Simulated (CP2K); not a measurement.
**MNDO run of Si2H3SCl3 (SMILES Cl[SiH2]S[SiH](Cl)Cl)**

What is the vertical singlet–triplet gap of Si2H3SCl3 at MNDO? 

The results are computed with CP2K 2026.2.

2 further runs of the same task are left out: 1 that didn't finish, 1 set aside as unsound or not needed.

## 1. The structure to begin with

Si2H3SCl3 has 9 atoms, charge 0, and is taken as a singlet. As SMILES, `Cl[SiH2]S[SiH](Cl)Cl`. Geometry: a rough force-field guess. This is one conformer, not always the lowest.

Bond lengths: Cl1–Si2 1.980 Å, Si2–S3 2.094 Å, S3–Si4 2.148 Å, Si4–Cl5 2.061 Å, Si4–Cl6 1.968 Å, Si2–H7 1.477 Å, Si2–H8 1.447 Å, Si4–H9 1.467 Å. Some angles: Cl1–Si2–S3 108.2°, Si2–S3–Si4 95.0°, S3–Si4–Cl5 109.3°, S3–Si4–Cl6 112.1°, Cl5–Si4–Cl6 107.5°, Cl1–Si2–H7 108.9°, Cl1–Si2–H8 109.0°, S3–Si2–H7 108.6°, S3–Si2–H8 109.7°, S3–Si4–H9 109.8°.

## 2. Energy and gradient at MNDO

Input file molecule.xyz:

```xyz
9

Cl    -2.467900     2.392200    -0.084300
Si    -1.343100     0.766200    -0.181800
S      0.593300     1.273200     0.432900
Si     1.412800    -0.685600     0.107200
Cl     0.838800    -1.930100     1.646500
Cl     3.380400    -0.668100     0.062200
H     -1.287300     0.306500    -1.584600
H     -1.889100    -0.239400     0.704200
H      0.850600    -1.261200    -1.119500
```

Input file gas.inp:

```
&GLOBAL
  PROJECT gas
  RUN_TYPE ENERGY_FORCE
  PRINT_LEVEL MEDIUM
&END GLOBAL

&FORCE_EVAL
  METHOD QS
  &DFT
    CHARGE 0
    MULTIPLICITY 1
    &QS
      METHOD MNDO
      EPS_DEFAULT 1.0E-10
      &SE
        &COULOMB
          CUTOFF [angstrom] 50
          RC_RANGE [angstrom] 0
        &END COULOMB
        &EXCHANGE
          CUTOFF [angstrom] 50
          RC_RANGE [angstrom] 0
        &END EXCHANGE
      &END SE
    &END QS
    ! no periodic images
    &POISSON
      PERIODIC NONE
      POISSON_SOLVER ANALYTIC
    &END POISSON
    &SCF
      SCF_GUESS ATOMIC
      EPS_SCF 1.0E-07
      MAX_SCF 100
      ADDED_MOS 2
      &DIAGONALIZATION
        ALGORITHM STANDARD
      &END DIAGONALIZATION
      &MIXING
        METHOD DIRECT_P_MIXING
        ALPHA 0.4
      &END MIXING
    &END SCF
    ! extra output
    &PRINT
      &MOMENTS
        PERIODIC F
        REFERENCE COM
        MAX_MOMENT 1
      &END MOMENTS
      &MO ON
        ENERGIES T
        OCCUPATION_NUMBERS T
        NDIGITS 6
        &EACH
          QS_SCF 0
        &END EACH
        ADD_LAST NUMERIC
      &END MO
      &HIRSHFELD OFF
      &END HIRSHFELD
    &END PRINT
  &END DFT
  ! structure
  &SUBSYS
    ! vacuum box
    &CELL
      ABC [angstrom] 13.8 12.3 11.2
      PERIODIC NONE
    &END CELL
    &TOPOLOGY
      COORD_FILE_NAME molecule.xyz
      COORD_FILE_FORMAT XYZ
      &CENTER_COORDINATES
      &END CENTER_COORDINATES
    &END TOPOLOGY
  &END SUBSYS
  ! extra output
  &PRINT
    &FORCES ON
    &END FORCES
  &END PRINT
&END FORCE_EVAL
```

The run is started by

```console
$ OMP_NUM_THREADS=1 cp2k.psmp -i gas.inp -o gas.out
```

The program printed:

```text
CP2K| version string:                                       CP2K version 2026.2
[...]
 GLOBAL| Method name                                                        CP2K
[...]
 GLOBAL| Run type                                                   ENERGY_FORCE
[...]
                             - Atoms:                                          9
[...]
                             - Spherical basis functions:                     27
[...]
 Number of electrons:                                                         38
[...]
     1 P_Mix/Diag. 0.40E+00    0.0     0.76601768       -51.4914067715 -5.15E+01
[...]
    23 DIIS/Diag.  0.34E-07    0.0     0.00000007       -55.6490020627 -7.11E-14
  *** SCF run converged in    23 steps ***
  Core-core repulsion energy [eV]:                           2563.03294373778181
  Core Hamiltonian energy [eV]:                             -2529.72156255067785
  Two-electron integral energy [eV]:                        -3095.19547509870063
  Electronic energy [eV]:                                   -4077.31930010002770
  Total energy [eV]:                                        -1514.28635636224612
  Atomic reference energy [eV]:                              1509.59235405269396
  Heat of formation [kcal/mol]:                              -108.24627335880690
[...]
 SE_DIPOLE| Moment [Debye]          1.34894875       2.28872074       2.73896494
 SE_DIPOLE| Derivative [a.u.]       0.00000000       0.00000000       0.00000000
 ENERGY| Total FORCE_EVAL ( QS ) energy [hartree]            -55.649002062693498
 FORCES| Atomic forces [hartree/bohr]
 FORCES|   Atom     x               y               z               |f|
 FORCES|      1 -2.75961425E-02  3.73457521E-02  1.48870069E-03   4.64593210E-02
 FORCES|      2  1.98222974E-02 -4.81651087E-02 -1.21525168E-02   5.34835006E-02
 FORCES|      3 -4.53632231E-03 -4.70541843E-02 -1.44276765E-02   4.94250172E-02
 FORCES|      4 -5.56355903E-02  2.09851479E-02 -2.27747961E-02   6.36740660E-02
 FORCES|      5 -4.91938008E-03 -6.95038392E-03  9.34238627E-03   1.26407404E-02
 FORCES|      6  4.99124130E-02  2.03855515E-03 -3.19515507E-03   5.00561054E-02
 FORCES|      7 -7.41842301E-04  1.05023148E-02  3.32367414E-02   3.48644507E-02
 FORCES|      8  1.08036123E-02  1.81779112E-02 -1.70729462E-02   2.71779320E-02
 FORCES|      9  1.28909547E-02  1.31199957E-02  2.55552625E-02   3.14862262E-02
 FORCES| Sum    -5.27355937E-16  9.71445147E-16 -4.44089210E-16
 FORCES| Total atomic force                                       1.19122843E-15
[...]
```

It took 0.3 s on 1 thread of Arm Neoverse V1, shared host.

## 3. The triplet, same level

molecule.xyz is that of step 2.

Input file job.inp:

```
&GLOBAL
   PROJECT job
   RUN_TYPE ENERGY_FORCE
   PRINT_LEVEL MEDIUM
&END

&FORCE_EVAL
   METHOD QS
   &DFT
      CHARGE 0
      MULTIPLICITY 3
      UNRESTRICTED_KOHN_SHAM T
      &QS
         METHOD MNDO
         EPS_DEFAULT 1.0E-10
         &SE
            &COULOMB
               CUTOFF [angstrom] 50
               RC_RANGE [angstrom] 0
            &END
            &EXCHANGE
               CUTOFF [angstrom] 50
               RC_RANGE [angstrom] 0
            &END
         &END
      &END
      ! isolated system
      &POISSON
         PERIODIC NONE
         POISSON_SOLVER ANALYTIC
      &END
      &SCF
         SCF_GUESS ATOMIC
         EPS_SCF 1.0E-07
         MAX_SCF 150
         ADDED_MOS 8
         &DIAGONALIZATION
            ALGORITHM STANDARD
         &END
         &MIXING
            METHOD DIRECT_P_MIXING
            ALPHA 0.4
         &END
      &END
      ! extra output
      &PRINT
         &MOMENTS
            PERIODIC F
            REFERENCE COM
            MAX_MOMENT 1
         &END
         &MO ON
            ENERGIES T
            OCCUPATION_NUMBERS T
            NDIGITS 6
            &EACH
               QS_SCF 0
            &END
            ADD_LAST NUMERIC
         &END
         &HIRSHFELD OFF
         &END
      &END
   &END
   ! atoms, cell and kinds
   &SUBSYS
      &CELL
         ABC [angstrom] 13.8 12.3 11.2
         PERIODIC NONE
      &END
      &TOPOLOGY
         COORD_FILE_NAME molecule.xyz
         COORD_FILE_FORMAT XYZ
         &CENTER_COORDINATES
         &END
      &END
   &END
   &PRINT
      &FORCES ON
      &END
   &END
&END
```

The run is started by

```console
$ OMP_NUM_THREADS=1 cp2k.psmp -i job.inp > job.out 2>&1
```

The program printed:

```text
CP2K| version string:                                       CP2K version 2026.2
[...]
 GLOBAL| Method name                                                        CP2K
[...]
 GLOBAL| Run type                                                   ENERGY_FORCE
[...]
 *** WARNING in qs_environment.F:2210 :: More added MOs requested than     ***
 *** available. The full set of unoccupied MOs will be used. Use           ***
 *** 'ADDED_MOS -1' to always use all available MOs and to get rid of this ***
[...]
                             - Atoms:                                          9
[...]
                             - Spherical basis functions:                     27
[...]
 Number of electrons:                                                         20
[...]
     1 P_Mix/Diag. 0.40E+00    0.0     0.43998202       -51.4914067715 -5.15E+01
[...]
    66 DIIS/Diag.  0.93E-07    0.0     0.00000010       -55.5643756632 -2.13E-14
  *** SCF run converged in    66 steps ***
  Core-core repulsion energy [eV]:                           2563.03294373778181
  Core Hamiltonian energy [eV]:                             -2515.04203121087403
  Two-electron integral energy [eV]:                        -3119.94893489377773
  Electronic energy [eV]:                                   -4075.01649865776290
  Total energy [eV]:                                        -1511.98355491998154
  Atomic reference energy [eV]:                              1509.59235405269396
  Heat of formation [kcal/mol]:                               -55.14240634468427
[...]
 SE_DIPOLE| Moment [Debye]          2.42787497      -1.27034017       2.18912811
 SE_DIPOLE| Derivative [a.u.]       0.00000000       0.00000000       0.00000000
 ENERGY| Total FORCE_EVAL ( QS ) energy [hartree]            -55.564375663154223
 FORCES| Atomic forces [hartree/bohr]
 FORCES|   Atom     x               y               z               |f|
 FORCES|      1 -2.73872852E-02  3.84513591E-02  1.79305700E-03   4.72417767E-02
 FORCES|      2  9.93554019E-03 -6.22068088E-02 -1.81945217E-02   6.55701353E-02
 FORCES|      3 -5.07601212E-03  2.74962823E-03 -3.53676712E-04   5.78372213E-03
 FORCES|      4 -4.75438508E-02 -1.44132203E-02 -2.99973266E-02   5.80344576E-02
 FORCES|      5 -5.35337813E-03 -8.01764103E-03  1.01587975E-02   1.40050845E-02
 FORCES|      6  5.17620550E-02  1.24525416E-03 -4.15722450E-03   5.19436570E-02
 FORCES|      7 -1.13020140E-03  1.25190767E-02  3.27899888E-02   3.51167766E-02
 FORCES|      8  1.00850481E-02  1.96599081E-02 -1.59103752E-02   2.72279308E-02
 FORCES|      9  1.47080845E-02  1.00124439E-02  2.38712814E-02   2.97727200E-02
 FORCES| Sum     4.16333634E-16 -2.22044605E-16  2.22044605E-16
 FORCES| Total atomic force                                       5.21479921E-16
[...]
```

Run time: 0.44 s. Hardware: 1 thread of Arm Neoverse V1, shared host.

## 4. Results

Level: MNDO.

| quantity | value |
| --- | --- |
| singlet: total energy | -55.64900 Eh |
| singlet: dipole moment | 3.82 D |
| singlet: HOMO energy | -10.99 eV |
| singlet: LUMO energy | -1.30 eV |
| singlet: HOMO–LUMO gap | 9.69 eV |
| singlet: heat of formation at this unrelaxed shape | -108.2 kcal/mol |
| singlet: largest force on an atom | 3.274 eV/Å |
| triplet: total energy | -55.56438 Eh |
| triplet: dipole moment | 3.51 D |
| triplet: HOMO energy (highest over α and β) | -8.33 eV |
| triplet: LUMO energy (lowest over α and β) | -3.42 eV |
| triplet: heat of formation at this unrelaxed shape | -55.1 kcal/mol |
| triplet: largest force on an atom | 3.372 eV/Å |
| vertical energy of the triplet above the singlet | 2.303 eV |

At this shape the triplet lies 2.30 eV (53 kcal/mol) above the singlet. The largest force (singlet) is 3.27 eV/Å: the shape isn't a stationary point for this species at this level.
